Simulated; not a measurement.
**EuFe4As12 (Im-3): magnetic orders compared**


Computed with an electronic-structure code (DFT PBE+U (U_eff = 6 eV on Eu 4f), scalar-relativistic, plane waves, PAW, unless a step's input says otherwise).

**1. The system as given**

Symmetry: Im-3, No. 204, cubic system. Conventional cell: a = 8.366 Å, b = 8.366 Å, c = 8.366 Å, α = 90.00°, β = 90.00°, γ = 90.00°. Around Eu (site symmetry m-3) lie 12 As at 3.16 Å and 8 Fe at 3.62 Å. Around Fe (site symmetry -3) lie 6 As at 2.37 Å. As (site symmetry m) is surrounded by 2 Fe at 2.37 Å and 2 As at 2.60 to 2.61 Å and 1 Eu at 3.16 Å.

Structure file:

```xyz
17
Lattice="-4.1832 4.1832 4.1832 4.1832 -4.1832 4.1832 4.1832 4.1832 -4.1832" Properties=species:S:1:pos:R:3 pbc="T T T"
Eu    0.0000    0.0000    0.0000
Fe   -2.0916    2.0916    2.0916
Fe    2.0916   -2.0916    2.0916
Fe    2.0916    2.0916   -2.0916
Fe    2.0916    2.0916    2.0916
As    4.1832    2.8798    1.3014
As    0.0000    1.3034    2.8818
As    0.0000    1.3034    5.4846
As    4.1832    2.8798   -1.3014
As   -1.3014    4.1832    2.8798
As    5.4846    0.0000    1.3034
As    2.8818    0.0000    1.3034
As    1.3014    4.1832    2.8798
As    1.3034    5.4846    0.0000
As    2.8798   -1.3014    4.1832
As    1.3034    2.8818    0.0000
As    2.8798    1.3014    4.1832
```

This cell comes from an earlier session at PBE+U (U_eff = 6 eV on Eu 4f): 17.224 Å³/atom at 0.00 GPa, on a 6×6×6 mesh.

**2. Coarse mesh, to find the state of the open shells**

input.yaml

```yaml
crystal:
  lattice:
    - [-4.1831733843, 4.1831733843, 4.1831733843]
    - [4.1831733843, -4.1831733843, 4.1831733843]
    - [4.1831733843, 4.1831733843, -4.1831733843]
  atoms:
    - { symbol: Eu, position: [0.0, 0.0, 0.0], spin: 7.0 }
    - { symbol: Fe, position: [0.5, 0.0, 0.0], spin: -2.5 }
    - { symbol: Fe, position: [0.0, 0.5, 0.0], spin: -2.5 }
    - { symbol: Fe, position: [0.0, 0.0, 0.5], spin: -2.5 }
    - { symbol: Fe, position: [0.5, 0.5, 0.5], spin: -2.5 }
    - { symbol: As, position: [0.4997640207, 0.6555505879, 0.8442134328] }
    - { symbol: As, position: [0.5002359793, 0.3444494121, 0.1557865672] }
    - { symbol: As, position: [0.811337155, 0.6555505879, 0.1557865672] }
    - { symbol: As, position: [0.188662845, 0.3444494121, 0.8442134328] }
    - { symbol: As, position: [0.8442134328, 0.188662845, 0.3444494121] }
    - { symbol: As, position: [0.1557865672, 0.811337155, 0.6555505879] }
    - { symbol: As, position: [0.1557865672, 0.5002359793, 0.3444494121] }
    - { symbol: As, position: [0.8442134328, 0.4997640207, 0.6555505879] }
    - { symbol: As, position: [0.6555505879, 0.1557865672, 0.811337155] }
    - { symbol: As, position: [0.3444494121, 0.8442134328, 0.188662845] }
    - { symbol: As, position: [0.3444494121, 0.1557865672, 0.5002359793] }
    - { symbol: As, position: [0.6555505879, 0.8442134328, 0.4997640207] }
basis:
  ecutwfc: 420
  ecutrho_ratio: 4
kpoints:
  mp_grid: { grid: [3, 3, 3] }
hamiltonian:
  xc: pbe
  hubbard: { sites: [{ species: Eu, l: f, u_eff: 6.0 }] }
scf:
  occupations: { method: gaussian, width: 0.05 }
output:
  forces: true
  stress: true
  eigenvalues: true
  populations: true
  hubbard: { sites: [{ species: Eu, l: f }] }
magnetization:
  spin_polarized: true
```

Run with:

```bash
> dft run input.yaml --threads 8 --pin off --max-ram 22528MiB --backend cpu --events-out ev --progress --plain --runs-dir out
```

The program printed:

```text
Warning: RAYON_NUM_THREADS=8 ignored (pool sized by the plan → 8); use --threads N
Eu: projections on atomic orbitals take those of the free atom [Kr 4d10] 4f7 5s2 5p6 5d0 6s2, of charge +0.00 (hamiltonian.pseudopotentials.projection_atoms); the dataset's partial waves leave at most 1.0e-3 of an orbital's norm unspanned inside its sphere
Fe: projections on atomic orbitals take those of the free atom [Ne] 3s2 3p6 3d6 4s2, of charge +0.00 (hamiltonian.pseudopotentials.projection_atoms); the dataset's partial waves leave at most 1.1e-6 of an orbital's norm unspanned inside its sphere
As: projections on atomic orbitals take those of the free atom [Ar] 3d10 4s2 4p3, of charge +0.00 (hamiltonian.pseudopotentials.projection_atoms); the dataset's partial waves leave at most 1.7e-6 of an orbital's norm unspanned inside its sphere
Engine: dft, x86_64-unknown-linux-gnu
Pseudopotentials: kind: paw
Pseudopotential: Eu, paw, valence charge 17, recommended cutoff 420 eV (normal), Eu.paw
Pseudopotential: Fe, paw, valence charge 16, recommended cutoff 420 eV (normal), Fe.paw
Pseudopotential: As, paw, valence charge 15, recommended cutoff 420 eV (normal), As.paw
Functional definition: PBE
  parameter kappa = 0.804
  parameter beta = 0.06672455060314922
  exchange = pbe_x(kappa = kappa, mu = beta*pi^2/3)
  correlation = pbe_c(beta = beta)
Crystal: 17 atoms, lattice volume = 292.804 Å³
Basis set: ecut = 420 eV, 5721 PW (Γ), exchange–correlation on 100×100×100 points (8 copies of the dense FFT grid, shifted against one another)
Bands: 167, of which v1, the nominal top of the filled ones, is band 131 counted from 1 (130 counted from 0)
Symmetry: 24 space group operations
Space group: Im-3 (ITA 204), of the structure as read, at distance tolerance 6.6e-5 Å
Magnetic group: BNS 204.30 (UNI 1532), of the structure as read, at distance tolerance 6.6e-5 Å
k-points: 4 of 27
Non-local potential: Eu, projectors of the file, l = 0: 3, l = 1: 2, l = 2: 2, l = 3: 3
Non-local potential: Fe, projectors of the file, l = 0: 3, l = 1: 2, l = 2: 3, l = 3: 1
Non-local potential: As, projectors of the file, l = 0: 2, l = 1: 2, l = 2: 3, l = 3: 1
PAW form: soft (Blöchl's): semilocal exchange-correlation on the pseudo side does not see the compensation charge
PAW one-centre angular grid: Eu, 590 points (default); XC on 64 Gauss nodes
PAW one-centre angular grid: Fe, 590 points (default); XC on 64 Gauss nodes
PAW one-centre angular grid: As, 590 points (default); XC on 64 Gauss nodes
Initial density: superposition of atomic densities (chi_scale 0.1, normalization cell)
Starting moments: Σ|m| = 10 μB on 4 of 17 sites
Initial wavefunctions: pseudopotential atomic-orbital guess
Functional: x = pbe(κ = 0.804, μ = 0.2195149727645171), c = pbe(β = 0.06672455060314922)
SCF iter   1: F=—  HF=-84971.896601 eV  |F-HF|=—  |Δ(HF+E_count)|=         —  Δρ=1.40e-1 (↑1.40e-1 ↓2.84e-2)  dr2=8.70e1  dr2_m=1.45e1  M=4.852 μB ∫|m|=10.882 μB  β_m=0.30  ethr=3.10e-3  ⟨swp⟩=5.9  Hψ=4550  notcnv=0  defer=17
preconditioner: auto → Kerker (q_TF=auto, 2.677 Å⁻¹)  [metal: Δε(μ)=0.038 eV  Ē_g=10.021 eV  σ=0.050 eV  W_gap=0.37  n_scr=86 (ndim 8)  ℏωp=22.4 eV  f_vac=0.000  D(μ)=17.72/eV (n_scr^D=176)]
spin=Collinear: Kerker preconditioning applied to the charge; magnetization (m = ρ↑ − ρ↓) channel mixes plain (no charge-response kernel on spin).
SCF iter   2: F=—  HF=-84969.880940 eV  |F-HF|=—  |Δ(HF+E_count)|=    2.02e0  Δρ=1.08e-1 (↑3.67e-2 ↓1.08e-1)  dr2=3.71e1  dr2_m=4.99e0  M=5.000 μB ∫|m|=13.368 μB  β_m=0.27  ethr=3.10e-3  ⟨swp⟩=3.8  Hψ=3166  notcnv=0  defer=1
preconditioner: auto → Resta (q_TF=auto, 2.677 Å⁻¹)  ε∞=6.2  [insulator: Δε(μ)=0.073 eV  Ē_g=9.814 eV  σ=0.050 eV  W_gap=0.67  n_scr=86 (ndim 8)  ℏωp=22.4 eV  f_vac=0.000  D(μ)=11.05/eV (n_scr^D=86)  ε∞_Penn≈6.2]
spin=Collinear: Resta preconditioning applied to the charge; magnetization (m = ρ↑ − ρ↓) channel mixes plain (no charge-response kernel on spin).
SCF iter   3: F=—  HF=-84967.577367 eV  |F-HF|=—  |Δ(HF+E_count)|=    2.30e0  Δρ=5.90e-2 (↑5.90e-2 ↓3.34e-2)  dr2=1.21e1  dr2_m=4.91e0  M=5.074 μB ∫|m|=11.641 μB  β_m=0.19  ethr=3.10e-3  ⟨swp⟩=2.9  Hψ=3018  notcnv=0  defer=1
SCF iter   4: F=—  HF=-84967.189094 eV  |F-HF|=—  |Δ(HF+E_count)|=   3.88e-1  Δρ=3.42e-2 (↑3.42e-2 ↓3.14e-2)  dr2=3.67e0  dr2_m=2.44e0  M=5.074 μB ∫|m|=11.604 μB  β_m=0.30  ethr=3.10e-3  ⟨swp⟩=1.9  Hψ=1700  notcnv=0
SCF iter   5: F=—  HF=-84967.439473 eV  |F-HF|=—  |Δ(HF+E_count)|=   2.50e-1  Δρ=1.25e-2 (↑5.39e-3 ↓1.25e-2)  dr2=3.29e-1  dr2_m=1.61e-1  M=5.074 μB ∫|m|=10.769 μB  β_m=0.42  ethr=1.40e-3  ⟨swp⟩=3.8  Hψ=3155  notcnv=0
SCF iter   6: F=—  HF=-84967.492297 eV  |F-HF|=—  |Δ(HF+E_count)|=   5.28e-2  Δρ=5.82e-3 (↑2.27e-3 ↓5.82e-3)  dr2=1.08e-1  dr2_m=3.01e-2  M=5.074 μB ∫|m|=10.284 μB  β_m=0.64  ethr=1.26e-4  ⟨swp⟩=4.4  Hψ=2687  notcnv=0
SCF iter   7: F=—  HF=-84967.516027 eV  |F-HF|=—  |Δ(HF+E_count)|=   2.37e-2  Δρ=2.11e-3 (↑2.11e-3 ↓1.67e-3)  dr2=4.79e-3  dr2_m=7.86e-3  M=5.074 μB ∫|m|=9.878 μB  β_m=0.82  ethr=4.12e-5  ⟨swp⟩=2.8  Hψ=1706  notcnv=0
SCF iter   8: F=—  HF=-84967.532114 eV  |F-HF|=—  |Δ(HF+E_count)|=   1.61e-2  Δρ=2.18e-3 (↑2.18e-3 ↓6.24e-4)  dr2=8.68e-3  dr2_m=4.37e-3  M=5.074 μB ∫|m|=9.695 μB  β_m=0.82  ethr=1.84e-6  ⟨swp⟩=2.0  Hψ=2331  notcnv=0
SCF iter   9: F=—  HF=-84967.534958 eV  |F-HF|=—  |Δ(HF+E_count)|=   2.84e-3  Δρ=1.21e-3 (↑8.45e-4 ↓1.21e-3)  dr2=8.87e-3  dr2_m=1.31e-3  M=5.074 μB ∫|m|=9.655 μB  β_m=0.91  ethr=1.84e-6  ⟨swp⟩=2.8  Hψ=2439  notcnv=0
SCF iter  10: F=—  HF=-84967.536458 eV  |F-HF|=—  |Δ(HF+E_count)|=   1.50e-3  Δρ=7.14e-4 (↑7.14e-4 ↓6.39e-4)  dr2=5.66e-3  dr2_m=5.74e-5  M=5.074 μB ∫|m|=9.573 μB  β_m=0.88  ethr=1.84e-6  ⟨swp⟩=2.9  Hψ=2576  notcnv=0
[... 3 lines left out ...]
Initial density: handed on by an earlier stage of this run
Starting moments: Σ|m| = 10 μB on 4 of 17 sites; this step starts from the density that it was given
[... 1 line left out ...]
SCF iter   1: F=—  HF=-84967.536206 eV  |F-HF|=—  |Δ(HF+E_count)|=         —  Δρ=1.10e-4 (↑1.10e-4 ↓5.01e-5)  dr2=7.77e-5  dr2_m=4.69e-6  M=5.074 μB ∫|m|=9.554 μB  ethr=3.73e-8  ⟨swp⟩=2.6  Hψ=9113  notcnv=0
iteration 1: the SCF starts in the orbital order of the open f shells that the search before it chose, by its bands or by converging an SCF in each of two, with that order's moments; no other order was found more than 0.2 meV higher (one found slightly lower counts as degenerate)
preconditioner: auto → Kerker (q_TF=auto, 2.677 Å⁻¹)  [metal: Δε(μ)=0.032 eV  Ē_g=9.707 eV  σ=0.050 eV  W_gap=0.35  n_scr=86 (ndim 8)  ℏωp=22.4 eV  f_vac=0.000  D(μ)=12.81/eV (n_scr^D=134)]
spin=Collinear: Kerker preconditioning applied to the charge; magnetization (m = ρ↑ − ρ↓) channel mixes plain (no charge-response kernel on spin).
SCF iter   2: F=—  HF=-84967.536924 eV  |F-HF|=—  |Δ(HF+E_count)|=         —  Δρ=1.01e-3 (↑1.01e-3 ↓8.11e-4)  dr2=1.06e-2  dr2_m=3.36e-5  M=5.074 μB ∫|m|=9.565 μB  β_m=0.30  ethr=2.98e-8  ⟨swp⟩=3.2  Hψ=2642  notcnv=0
Mixer restart at iter 2: flushing history
SCF iter   3: F=—  HF=-84967.536886 eV  |F-HF|=—  |Δ(HF+E_count)|=   3.80e-5  Δρ=9.90e-4 (↑9.90e-4 ↓8.41e-4)  dr2=8.85e-3  dr2_m=1.79e-5  M=5.074 μB ∫|m|=9.548 μB  β_m=0.22  ethr=2.98e-8  ⟨swp⟩=3.0  Hψ=2831  notcnv=0
SCF iter   4: F=—  HF=-84967.536224 eV  |F-HF|=—  |Δ(HF+E_count)|=   6.62e-4  Δρ=5.71e-5 (↑5.71e-5 ↓5.48e-5)  dr2=5.27e-5  dr2_m=2.01e-7  M=5.074 μB ∫|m|=9.556 μB  β_m=0.43  ethr=2.98e-8  ⟨swp⟩=3.0  Hψ=2512  notcnv=0
SCF iter   5: F=—  HF=-84967.536208 eV  |F-HF|=—  |Δ(HF+E_count)|=   1.53e-5  Δρ=2.99e-5 (↑2.99e-5 ↓2.55e-5)  dr2=1.30e-5  dr2_m=7.93e-8  M=5.074 μB ∫|m|=9.556 μB  β_m=0.57  ethr=2.02e-8  ⟨swp⟩=2.0  Hψ=2349  notcnv=0
SCF iter   6: F=—  HF=-84967.536207 eV  |F-HF|=—  |Δ(HF+E_count)|=   1.12e-6  Δρ=3.86e-5 (↑3.86e-5 ↓2.36e-5)  dr2=1.10e-5  dr2_m=2.28e-7  M=5.074 μB ∫|m|=9.555 μB  β_m=0.78  ethr=4.98e-9  ⟨swp⟩=2.0  Hψ=1867  notcnv=0
SCF iter   7: F=—  HF=-84967.536207 eV  |F-HF|=—  |Δ(HF+E_count)|=   1.42e-7  Δρ=1.68e-5 (↑1.49e-5 ↓1.68e-5)  dr2=3.01e-6  dr2_m=1.45e-8  M=5.074 μB ∫|m|=9.555 μB  β_m=0.89  ethr=4.22e-9  ⟨swp⟩=2.0  Hψ=1498  notcnv=0
SCF iter   8: F=—  HF=-84967.536207 eV  |F-HF|=—  |Δ(HF+E_count)|=   1.16e-8  Δρ=8.19e-6 (↑7.32e-6 ↓8.19e-6)  dr2=6.36e-7  dr2_m=9.05e-9  M=5.074 μB ∫|m|=9.554 μB  β_m=0.73  ethr=1.15e-9  ⟨swp⟩=2.0  Hψ=1679  notcnv=0
SCF iter   9: F=-84967.536207 eV  HF=-84967.536207 eV  |F-HF|=3.84e-8  |Δ(HF+E_count)|=   6.89e-8  Δρ=3.09e-6 (↑3.09e-6 ↓8.85e-7)  dr2=4.85e-8  dr2_m=3.58e-9  M=5.074 μB ∫|m|=9.554 μB  ethr=3.83e-11  ⟨swp⟩=3.8  Hψ=5164  notcnv=0
SCF 1 converged in 9 iterations: F = -84967.536207 eV  dr2 = 4.85e-8
SCF converged after 22 iterations (13 of them in the search for the orbital order of the open f shells)
Magnetization: 5.0741 μB (133.0370 up, 127.9630 down)
Absolute magnetization: 9.5619 μB (∫|ρ↑−ρ↓|, with the PAW one-centre terms)
Spin contamination: 1.9724 ħ² per cell (⟨S²⟩ above its minimum at these occupations)
Per-site moments (μB) at R_I (Å): [(6.902208482574284, 1.30466345089217), (-0.4831402317775563, 0.9779330008482949), (-0.4831402317775566, 0.9779330008482949), (-0.4831402317775566, 0.9779330008482949), (-0.4831402317775561, 0.977933000848295), (-0.00020495213808040537, 0.9779330008482953), (-0.00020495213808031395, 0.9779330008482953), (-0.00020495213808084127, 0.9779330008482949), (-0.00020495213808110194, 0.9779330008482953), (-0.00020495213808091595, 0.9779330008482953), (-0.00020495213808114352, 0.9779330008482949), (-0.00020495213808075996, 0.977933000848295), (-0.0002049521380812436, 0.9779330008482953), (-0.0002049521380804892, 0.9779330008482949), (-0.00020495213808051444, 0.9779330008482953), (-0.00020495213808058679, 0.9779330008482953), (-0.00020495213808076243, 0.9779330008482953)]
Free energy (F): -84967.536207 eV
Harris-Foulkes:  -84967.536207 eV  (|F-HF|=3.84e-8)
Internal energy: -84967.520280 eV  (E = F + TS)
E sigma→0 (E₀):  -84967.528244 eV
Entropy (-TS):   -0.015927 eV (-0.937 meV/atom)
Fermi energy:    13.402759 eV
--- Per-component energies (eV) ---
  E_band       = -3312.798566
  E_kinetic    = 3017.934966
  E_local      = -29907.023462  (includes V_loc(G=0)·N_el)
  E_nonlocal   = -6706.491332
  E_hartree    = 15357.019009
  E_xc         = -1610.313900
  E_vxc        = -1776.842638  (∫ρ·V_xc dr)
  E_hubbard    = 0.277339  (on-site DFT+U / exact-exchange correction)
  E_vhub       = -20.296848  (the Hubbard potential's part of the band-sum identity)
  E_paw        = -33875.641631  (= ΣΔE_a)
  E_vpaw       = 1365.905474  (= ΣTr[D̂ρ^β])
  E_aug_tail   = 0.003433  (compensation charges beyond the density's cutoff)
  E_ewald      = -31243.284702
  E_smearing   = -0.015927  (= −TS)
  E_closure    = -0.000000  (closes the sum)
  Σ components = -84967.536207   (vs F -84967.536207, Δ=0.00e0)
--- Forces (eV/Å), atoms counted from 1 ---
  atom   1  Eu    -0.00000000     0.00000000    -0.00000000
  atom   2  Fe     0.00000000    -0.00000000    -0.00000000
  atom   3  Fe     0.00000000     0.00000000     0.00000000
  atom   4  Fe     0.00000000    -0.00000000     0.00000000
  atom   5  Fe     0.00000000    -0.00000000    -0.00000000
  atom   6  As     0.00000000    -0.00568075     0.02503022
  atom   7  As    -0.00000000     0.00568075    -0.02503022
  atom   8  As    -0.00000000     0.00568075     0.02503022
  atom   9  As     0.00000000    -0.00568075    -0.02503022
  atom  10  As    -0.02503022    -0.00000000    -0.00568075
  atom  11  As     0.02503022     0.00000000     0.00568075
  atom  12  As    -0.02503022     0.00000000     0.00568075
  atom  13  As     0.02503022    -0.00000000    -0.00568075
  atom  14  As     0.00568075     0.02503022    -0.00000000
  atom  15  As    -0.00568075    -0.02503022    -0.00000000
  atom  16  As     0.00568075    -0.02503022     0.00000000
  atom  17  As    -0.00568075     0.02503022    -0.00000000
  max |Σ_I F_I| component: 8.67e-18 eV/Å
--- Stress (GPa, compression-positive) ---
        0.022284      -0.000000      -0.000000
       -0.000000       0.022284      -0.000000
        0.000000      -0.000000       0.022284
  P = ⅓ Tr σ = 0.0223 GPa (0.223 kbar)
--- Band table (eV; the first three rows and the last of 8) ---
  k-point 0 ↑: bands = ["-72.6147", "-72.6146", "-72.6146", "-72.6146", "-38.7410", "-38.7410", "-38.7410", "-38.7406", "-38.7406", "-38.7406", "-38.7401", "-38.7401", "-38.6718", "-38.6718", "-38.6718", "-38.6714", "-26.7508", "-22.1011", "-22.1011", "-22.0965", "-22.0733", "-22.0733", "-22.0685", "-22.0617", "-22.0617", "-22.0617", "-22.0576", "-22.0576", "-22.0576", "-22.0468", "-22.0468", "-22.0468", "-22.0457", "-22.0457", "-22.0457", "-22.0280", "-22.0280", "-22.0280", "-22.0005", "-22.0005", "-22.0005", "-21.9998", "-21.9998", "-21.9998", "-21.9973", "-21.9973", "-21.9973", "-21.9858", "-21.9858", "-21.9858", "-21.9842", "-21.9842", "-21.9842", "-21.9805", "-21.9805", "-21.9775", "-21.9770", "-21.9770", "-21.9745", "-21.9745", "-21.9745", "-21.9740", "-21.9639", "-21.9639", "-21.9639", "-21.9631", "-21.9579", "-21.9579", "-21.9525", "-21.9525", "-21.9525", "-21.9463", "-21.9463", "-21.9463", "-21.9403", "-21.9403", "-21.9403", "-5.7181", "-5.7181", "-5.7181", "-0.6196", "1.6298", "1.6298", "2.5396", "2.5396", "2.5396", "3.0312", "3.0312", "3.0312", "3.8552", "3.8552", "3.8552", "7.7511", "8.1298", "8.1298", "9.5168", "9.5168", "9.5168", "9.6514", "9.6514", "9.6514", "9.8920", "10.7482", "10.7482", "10.7482", "11.0313", "11.0313", "11.0313", "11.1117", "11.1117", "11.4670", "11.4670", "11.4670", "11.5523", "11.9332", "11.9332", "11.9332", "12.0980", "12.0980", "12.0980", "12.1987", "12.1987", "12.1987", "12.4829", "12.4829", "12.4829", "12.5895", "12.5895", "12.9861", "12.9861", "12.9861", "13.4249", "13.4249", "13.9296", "14.2531", "14.6424", "14.6424", "14.6424", "14.6938", "14.6938", "15.3088", "15.3088", "15.3088", "15.8241", "15.8241", "15.8241", "17.2784", "17.2784", "17.2784", "17.5616", "17.5616", "17.5616", "18.1685", "18.1685", "18.7251", "18.7251", "18.7251", "18.7915", "19.8121", "19.8121", "19.8121", "20.3653", "20.3653", "20.3653", "21.2876", "21.2876", "21.3878"]
[... 3 lines left out ...]
Occupation matrices written to <dir>
--- Löwdin populations: 17 sites ---
  site symbol       q [e]    m [muB]
     0     Eu     17.2065     7.1167
     1     Fe     15.6983    -0.5067
     2     Fe     15.6983    -0.5067
     3     Fe     15.6983    -0.5067
     4     Fe     15.6983    -0.5067
     5     As     14.9937    -0.0018
     6     As     14.9937    -0.0018
     7     As     14.9937    -0.0018
     8     As     14.9937    -0.0018
     9     As     14.9937    -0.0018
    10     As     14.9937    -0.0018
    11     As     14.9937    -0.0018
    12     As     14.9937    -0.0018
    13     As     14.9937    -0.0018
    14     As     14.9937    -0.0018
    15     As     14.9937    -0.0018
    16     As     14.9937    -0.0018
  spilling = 0.004125 (of n_electrons = 261.000000)
--- Occupation matrices: 1 shell (run DFT+U table (all-electron-ortho-atomic); ε = 5.71e-4) ---
  Eu0 f_4F: site group Th (m-3)
  Eu0 f_4F up     Tr n = 6.9285  λ = 0.985 0.985 0.985 0.987 0.996 0.996 0.996  [3× x(x2-3y2) 0.33 Tu(1.00) | xyz 1.00 Au(1.00) | 3× xz2 0.33 Tu(1.00)]
  Eu0 f_4F dn     Tr n = 0.0220  λ = 0.002 0.002 0.002 0.004 0.004 0.004 0.004  [3× xz2 0.32 Tu(1.00) | 4× xyz 0.25 Tu(0.75)]
  Tr n, λ and their labels are of the run-group-symmetrised matrices; stabiliser: 24 of 48 elements of G0×{1,Θ} (closed), max defect 3.9e-15 at τ = 1.2e-4
```

Wall time 38 s (8 threads of Intel Xeon at 2.50GHz (Skylake/Cascade Lake), shared host); peak memory 1.9 GiB.

This gives: volume 17.224 Å³/atom, pressure 0.02 GPa, a metal on this mesh, moments in the atoms' spheres Eu 6.90; Fe -0.48 μB.

(Continued in part 2 of 3.)
